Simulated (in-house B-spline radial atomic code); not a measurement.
# Excited states and polarisability of Cm⁷⁸⁺ by several methods

How far do the methods of linear response differ for Cm⁷⁸⁺? Each gives excitation energies, polarisability and C6.

Program: in-house B-spline radial atomic code version 1. Level of theory: linear response of a closed shell, each method with its own adiabatic kernel; spin-free one-electron X2C, finite nucleus; B-spline basis; no spin-orbit coupling, no double excitations; only terms of natural parity, (−1)^L, with L up to 3 are computed. These are calculated values, not measurements, unless marked.

### Step 1. The system

* element: curium (Z = 96)
* charge: +78
* configuration: [Ne] 3s2 3p6
* runs: TDHF; PBE; LDA (VWN5); exchange-only LDA; CAM-B3LYP; BSE on G0W0@HF

Outer shells as boxes (Hund's rule):

Cm⁷⁸⁺
```
[Ne] core
3s [↑↓]
3p [↑↓][↑↓][↑↓]
```

Rows of excitations, here in order of energy, give L, multiplicity, 0 for full response or 1 for Tamm-Dancoff, hole, particle, weight of that channel, energy (hartree) and multipole strength; threshold is minus the highest occupied level of the method. polarisability lists the dipole (1), quadrupole (2) and octupole (3) values; f_sum adds the dipole strengths of the shells that respond, at most the outer three principal shells; real and imaginary give α at real and imaginary frequencies.

### Step 2. TDHF

Input settings:

```ini
Z = 96
electrons = 18.0
configuration = [Ne] 3s2 3p6
hamiltonian = x2c
method = hf
box_radius = 1.83
rms_radius = 5.815319278795736
intervals = 61
```

On the command line:

```
$ python run_td.py task.json out
```

The settings of every run stand in task.json; they run in order.

Results of the run (chosen fields of its result record, rounded):

```text
{
  "status": "converged",
  "c6 [hartree bohr^6]": 3.377867e-05,
  "f_sum": 16.3275,
  "imaginary [hartree, bohr^3]": {
    "u": [0.0, 21.1, 49.2, 84.3, 140.0, 211.0, 316.0, 492.0, 702.0, 1050.0, 1760.0, 3510.0],
    "alpha": [0.00100947, 0.000779438, 0.000421605, 0.000239398, 0.00014037, 9.0827e-05, 5.69523e-05, 3.21712e-05, 1.94064e-05, 1.03836e-05, 4.30994e-06, 1.20889e-06]
  },
  "real [hartree, bohr^3]": {"omega": [3.59, 8.98, 14.4, 19.8, 25.2, 28.8, 32.3], "alpha": [0.0010185, 0.00106915, 0.00118081, 0.00139973, 0.00187506, 0.00261477, 0.00476549]},
  "excitations": [
    [1, 3, 0, "3p", "3d", 1.0, 31.463, 0.0],
    [1, 3, 1, "3p", "3d", 1.0, 31.4758, 0.0],
    [3, 3, 0, "3p", "3d", 1.0, 31.906, 0.0],
    [3, 3, 1, "3p", "3d", 1.0, 31.9438, 0.0],
    [3, 1, 0, "3p", "3d", 1.0, 32.822, 0.00021556],
    [3, 1, 1, "3p", "3d", 1.0, 32.8285, 0.0002124],
    [1, 1, 0, "3p", "3d", 1.0, 35.9389, 1.1539],
    [1, 1, 1, "3p", "3d", 1.0, 36.1618, 1.3002],
    [2, 3, 0, "3s", "3d", 1.0, 77.9736, 0.0],
    [2, 3, 1, "3s", "3d", 1.0, 77.9774, 0.0],
    [2, 1, 0, "3s", "3d", 1.0, 79.1459, 0.018797],
    [2, 1, 1, "3s", "3d", 1.0, 79.1527, 0.019169],
    [1, 3, 0, "3p", "4s", 1.0, 170.965, 0.0],
    [1, 3, 1, "3p", "4s", 1.0, 170.967, 0.0],
    [1, 1, 0, "3p", "4s", 1.0, 171.293, 0.52384],
    [1, 1, 1, "3p", "4s", 1.0, 171.295, 0.52003],
    [0, 3, 0, "3p", "4p", 0.998, 188.053, 0.0],
    [0, 3, 1, "3p", "4p", 0.998, 188.056, 0.0],
    [2, 3, 0, "3p", "4p", 1.0, 188.623, 0.0],
    [2, 3, 1, "3p", "4p", 1.0, 188.624, 0.0],
    "... 76 more rows left out ..."
  ],
  "polarisability [au]": {"1": 0.00100947, "2": 9.198275e-06, "3": 4.073326e-07},
  "threshold [hartree]": 409.1187,
  "highest [hartree]": ["3p", -409.1187],
  "lowest_empty [hartree]": -369.9278,
  "responding_from_n": 1,
  "orbital_gaps [hartree]": {"3p-4s": 175.3814, "3p-4p": 193.0095, "3p-3d": 39.19089, "3p-4f": 214.2826}
}
```

It took 0.8 s on 1 thread of Arm Neoverse N1, shared host; peak memory 0.22 GiB.

The first dipole-allowed state is 3p→3d ¹P, 977.95 eV (f = 1.15). Without spin-orbit coupling the levels of so heavy an atom are a model. α = 0.001009 bohr³.

The states in eV; those that feel the box are left out:

| state | weight | full (eV) | Tamm-Dancoff (eV) | f |
| --- | --- | --- | --- | --- |
| 3p→3d ³P | 1.00 | 856.15 | 856.50 | - |
| 3p→3d ³F | 1.00 | 868.21 | 869.23 | - |
| 3p→3d ¹F | 1.00 | 893.13 | 893.31 | - |
| 3p→3d ¹P | 1.00 | 977.95 | 984.01 | 1.15 |
| 3s→3d ³D | 1.00 | 2121.8 | 2121.9 | - |
| 3s→3d ¹D | 1.00 | 2153.7 | 2153.9 | - |
| 3p→4s ³P | 1.00 | 4652.2 | 4652.2 | - |
| 3p→4s ¹P | 1.00 | 4661.1 | 4661.2 | 0.524 |
| 3p→4p ³S | 1.00 | 5117.2 | 5117.3 | - |
| 3p→4p ³D | 1.00 | 5132.7 | 5132.7 | - |
| 3p→4p ¹D | 1.00 | 5139.1 | 5139.1 | - |
| 3p→4p ¹S | 1.00 | 5186.2 | 5186.9 | - |
| 3p→4d ³P | 1.00 | 5494.0 | 5494.0 | - |
| 3p→4d ³F | 1.00 | 5500.2 | 5500.2 | - |

### Step 3. PBE

The settings differ from step 2 so:

```diff
@@ -4,3 +4,3 @@
 hamiltonian = x2c
-method = hf
+method = pbe,pbe
 box_radius = 1.83
```

Main fields:

```text
{
  "status": "converged",
  "c6 [hartree bohr^6]": 3.365985e-05,
  "f_sum": 16.3274,
  "excitations": [
    [1, 3, 0, "3p", "3d", 1.0, 31.6561, 0.0],
    [1, 3, 1, "3p", "3d", 1.0, 31.668, 0.0],
    [3, 3, 0, "3p", "3d", 1.0, 31.8088, 0.0],
    [3, 3, 1, "3p", "3d", 1.0, 31.8193, 0.0],
    [3, 1, 0, "3p", "3d", 1.0, 32.708, 0.00020676],
    [3, 1, 1, "3p", "3d", 1.0, 32.7092, 0.00020894],
    [1, 1, 0, "3p", "3d", 1.0, 36.1119, 1.1588],
    [1, 1, 1, "3p", "3d", 1.0, 36.3347, 1.3054],
    [2, 3, 0, "3s", "3d", 1.0, 76.2348, 0.0],
    [2, 3, 1, "3s", "3d", 1.0, 76.238, 0.0],
    [2, 1, 0, "3s", "3d", 1.0, 77.3798, 0.017916],
    [2, 1, 1, "3s", "3d", 1.0, 77.3865, 0.018274],
    [1, 3, 0, "3p", "4s", 1.0, 170.113, 0.0],
    [1, 3, 1, "3p", "4s", 1.0, 170.114, 0.0],
    [1, 1, 0, "3p", "4s", 1.0, 170.422, 0.50047],
    [1, 1, 1, "3p", "4s", 1.0, 170.424, 0.49596],
    "... 80 more rows left out ..."
  ],
  "polarisability [au]": {"1": 0.001004889, "2": 9.251014e-06, "3": 4.01871e-07},
  "threshold [hartree]": 405.9853,
  "highest [hartree]": ["3p", -405.9853],
  "lowest_empty [hartree]": -373.4783,
  "orbital_gaps [hartree]": {"3p-4s": 170.2791, "3p-4p": 187.8737, "3p-3d": 32.50699, "3p-4f": 208.4267}
}
```

It took 0.7 s on 1 thread of Arm Neoverse N1, shared host; peak memory 0.22 GiB.

The first dipole-allowed state is 3p→3d ¹P, 982.66 eV (f = 1.16). Without spin-orbit coupling the levels of so heavy an atom are a model. α = 0.001005 bohr³.

### Step 4. LDA (VWN5)

The settings differ from step 3 so:

```diff
@@ -4,3 +4,3 @@
 hamiltonian = x2c
-method = pbe,pbe
+method = lda,vwn
 box_radius = 1.83
```

Main fields:

```text
{
  "status": "converged",
  "c6 [hartree bohr^6]": 3.360791e-05,
  "f_sum": 16.3284,
  "excitations": [
    [1, 3, 0, "3p", "3d", 1.0, 31.6168, 0.0],
    [1, 3, 1, "3p", "3d", 1.0, 31.6262, 0.0],
    [3, 3, 0, "3p", "3d", 1.0, 31.886, 0.0],
    [3, 3, 1, "3p", "3d", 1.0, 31.8911, 0.0],
    [3, 1, 0, "3p", "3d", 1.0, 32.7433, 0.00020529],
    [3, 1, 1, "3p", "3d", 1.0, 32.7465, 0.00020877],
    [1, 1, 0, "3p", "3d", 1.0, 36.0449, 1.1542],
    [1, 1, 1, "3p", "3d", 1.0, 36.2762, 1.3031],
    [2, 3, 0, "3s", "3d", 1.0, 76.0117, 0.0],
    [2, 3, 1, "3s", "3d", 1.0, 76.0137, 0.0],
    [2, 1, 0, "3s", "3d", 1.0, 77.1367, 0.017821],
    [2, 1, 1, "3s", "3d", 1.0, 77.1448, 0.018203],
    [1, 3, 0, "3p", "4s", 1.0, 170.242, 0.0],
    [1, 3, 1, "3p", "4s", 1.0, 170.242, 0.0],
    [1, 1, 0, "3p", "4s", 1.0, 170.544, 0.50052],
    [1, 1, 1, "3p", "4s", 1.0, 170.546, 0.49543],
    "... 80 more rows left out ..."
  ],
  "polarisability [au]": {"1": 0.001004815, "2": 9.260179e-06, "3": 4.002694e-07},
  "threshold [hartree]": 405.8521,
  "highest [hartree]": ["3p", -405.8521],
  "lowest_empty [hartree]": -373.4804,
  "orbital_gaps [hartree]": {"3p-4s": 170.4134, "3p-4p": 187.9532, "3p-3d": 32.37175, "3p-4f": 208.4116}
}
```

Run time: 0.5 s. Hardware: 1 thread of Arm Neoverse N1, shared host; peak memory 0.22 GiB.

Lowest ¹P state: 3p→3d ¹P at 980.83 eV, oscillator strength 1.15. Without spin-orbit coupling the levels of so heavy an atom are a model. α = 0.001005 bohr³.

### Step 5. exchange-only LDA

The settings differ from step 4 so:

```diff
@@ -4,3 +4,3 @@
 hamiltonian = x2c
-method = lda,vwn
+method = lda,
 box_radius = 1.83
```

Main fields:

```text
{
  "status": "converged",
  "c6 [hartree bohr^6]": 3.360757e-05,
  "f_sum": 16.3285,
  "excitations": [
    [1, 3, 0, "3p", "3d", 1.0, 31.5913, 0.0],
    [1, 3, 1, "3p", "3d", 1.0, 31.6013, 0.0],
    [3, 3, 0, "3p", "3d", 1.0, 31.8702, 0.0],
    [3, 3, 1, "3p", "3d", 1.0, 31.8757, 0.0],
    [3, 1, 0, "3p", "3d", 1.0, 32.7474, 0.00020535],
    [3, 1, 1, "3p", "3d", 1.0, 32.7506, 0.00020885],
    [1, 1, 0, "3p", "3d", 1.0, 36.0498, 1.1544],
    [1, 1, 1, "3p", "3d", 1.0, 36.2814, 1.3034],
    [2, 3, 0, "3s", "3d", 1.0, 75.9989, 0.0],
    [2, 3, 1, "3s", "3d", 1.0, 76.001, 0.0],
    [2, 1, 0, "3s", "3d", 1.0, 77.1394, 0.017823],
    [2, 1, 1, "3s", "3d", 1.0, 77.1476, 0.018206],
    "... 84 more rows left out ..."
  ],
  "polarisability [au]": {"1": 0.001004728, "2": 9.262053e-06, "3": 4.003686e-07},
  "threshold [hartree]": 405.7191,
  "highest [hartree]": ["3p", -405.7191],
  "lowest_empty [hartree]": -373.3455,
  "orbital_gaps [hartree]": {"3p-4s": 170.3752, "3p-4p": 187.9122, "3p-3d": 32.37364, "3p-4f": 208.3843}
}
```

It took 0.5 s on 1 thread of Arm Neoverse N1, shared host; peak memory 0.22 GiB.

The first dipole-allowed state is 3p→3d ¹P, 980.96 eV (f = 1.15). Without spin-orbit coupling the levels of so heavy an atom are a model. α = 0.001005 bohr³.

### Step 6. CAM-B3LYP

The settings differ from step 5 so:

```diff
@@ -4,3 +4,3 @@
 hamiltonian = x2c
-method = lda,
+method = camb3lyp
 box_radius = 1.83
```

Main fields:

```text
{
  "status": "converged",
  "c6 [hartree bohr^6]": 3.367132e-05,
  "f_sum": 16.3273,
  "excitations": [
    [1, 3, 0, "3p", "3d", 1.0, 31.5993, 0.0],
    [1, 3, 1, "3p", "3d", 1.0, 31.6113, 0.0],
    [3, 3, 0, "3p", "3d", 1.0, 31.8036, 0.0],
    [3, 3, 1, "3p", "3d", 1.0, 31.8179, 0.0],
    [3, 1, 0, "3p", "3d", 1.0, 32.6932, 0.00020822],
    [3, 1, 1, "3p", "3d", 1.0, 32.6937, 0.00020926],
    [1, 1, 0, "3p", "3d", 1.0, 36.0652, 1.157],
    [1, 1, 1, "3p", "3d", 1.0, 36.2886, 1.3037],
    [2, 3, 0, "3s", "3d", 1.0, 76.5393, 0.0],
    [2, 3, 1, "3s", "3d", 1.0, 76.5426, 0.0],
    [2, 1, 0, "3s", "3d", 1.0, 77.6873, 0.018072],
    [2, 1, 1, "3s", "3d", 1.0, 77.6939, 0.01843],
    "... 84 more rows left out ..."
  ],
  "polarisability [au]": {"1": 0.001005764, "2": 9.240209e-06, "3": 4.031218e-07},
  "threshold [hartree]": 406.695,
  "highest [hartree]": ["3p", -406.695],
  "lowest_empty [hartree]": -372.7644,
  "orbital_gaps [hartree]": {"3p-4s": 171.1893, "3p-4p": 188.6688, "3p-3d": 33.93063, "3p-4f": 209.5959}
}
```

Run time: 1.1 s. Hardware: 1 thread of Arm Neoverse N1, shared host; peak memory 0.22 GiB.

Lowest ¹P state: 3p→3d ¹P at 981.38 eV, oscillator strength 1.16. Without spin-orbit coupling the levels of so heavy an atom are a model. α = 0.001006 bohr³.

### Step 7. BSE on G0W0@HF

The settings differ from step 6 so:

```diff
@@ -4,3 +4,3 @@
 hamiltonian = x2c
-method = camb3lyp
+method = bse
 box_radius = 1.83
```

Main fields:

```text
{
  "status": "converged",
  "c6 [hartree bohr^6]": 3.362711e-05,
  "f_sum": 16.3372,
  "excitations": [
    [1, 3, 0, "3p", "3d", 1.0, 31.575, 0.0],
    [1, 3, 1, "3p", "3d", 1.0, 31.5854, 0.0],
    [3, 3, 0, "3p", "3d", 1.0, 32.0098, 0.0],
    [3, 3, 1, "3p", "3d", 1.0, 32.0345, 0.0],
    [3, 1, 0, "3p", "3d", 1.0, 32.9148, 0.00021374],
    [3, 1, 1, "3p", "3d", 1.0, 32.9172, 0.00021258],
    [1, 1, 0, "3p", "3d", 1.0, 36.0406, 1.1559],
    [1, 1, 1, "3p", "3d", 1.0, 36.2723, 1.3053],
    [2, 3, 0, "3s", "3d", 1.0, 78.0611, 0.0],
    [2, 3, 1, "3s", "3d", 1.0, 78.0644, 0.0],
    [2, 1, 0, "3s", "3d", 1.0, 79.2253, 0.018697],
    [2, 1, 1, "3s", "3d", 1.0, 79.2324, 0.019072],
    "... 84 more rows left out ..."
  ],
  "polarisability [au]": {"1": 0.001005698, "2": 9.175804e-06, "3": 4.042911e-07},
  "threshold [hartree]": 409.1915,
  "highest [hartree]": ["3p", -409.1187],
  "lowest_empty [hartree]": -369.9278,
  "orbital_gaps [hartree]": {"3p-4s": 175.3814, "3p-4p": 193.0095, "3p-3d": 39.19089, "3p-4f": 214.2826}
}
```

Wall time 1.2 s (1 thread of Arm Neoverse N1, shared host); peak memory 0.22 GiB.

Lowest ¹P state: 3p→3d ¹P at 980.72 eV, oscillator strength 1.16. Without spin-orbit coupling the levels of so heavy an atom are a model. α = 0.001006 bohr³.

### Step 8. All runs together

```tsv
run	threshold (eV)	3p→3d ¹P (eV)	3p→3d ³P, Tamm-Dancoff (eV)	α (bohr³)	C6 (hartree bohr⁶)	time
TDHF	11132.7	977.95	856.50	0.001009	3.378e-05	0.8 s
PBE	11047.4	982.66	861.73	0.001005	3.366e-05	0.7 s
LDA (VWN5)	11043.8	980.83	860.59	0.001005	3.361e-05	0.5 s
exchange-only LDA	11040.2	980.96	859.91	0.001005	3.361e-05	0.5 s
CAM-B3LYP	11066.7	981.38	860.19	0.001006	3.367e-05	1.1 s
BSE on G0W0@HF	11134.7	980.72	859.48	0.001006	3.363e-05	1.2 s
```

In words: α runs from 0.00100 (exchange-only LDA) to 0.00101 bohr³ (TDHF). The semilocal functionals put the threshold at 11040.2 to 11047.4 eV, under Hartree-Fock's 11132.7 eV, through self-interaction. In this BSE only levels near the gap carry their own quasi-particle shift; deeper ones move rigidly and higher empty ones not at all. Spin-orbit coupling, absent here, splits and mixes these terms strongly in an ion this highly charged, so they need not match single real levels.
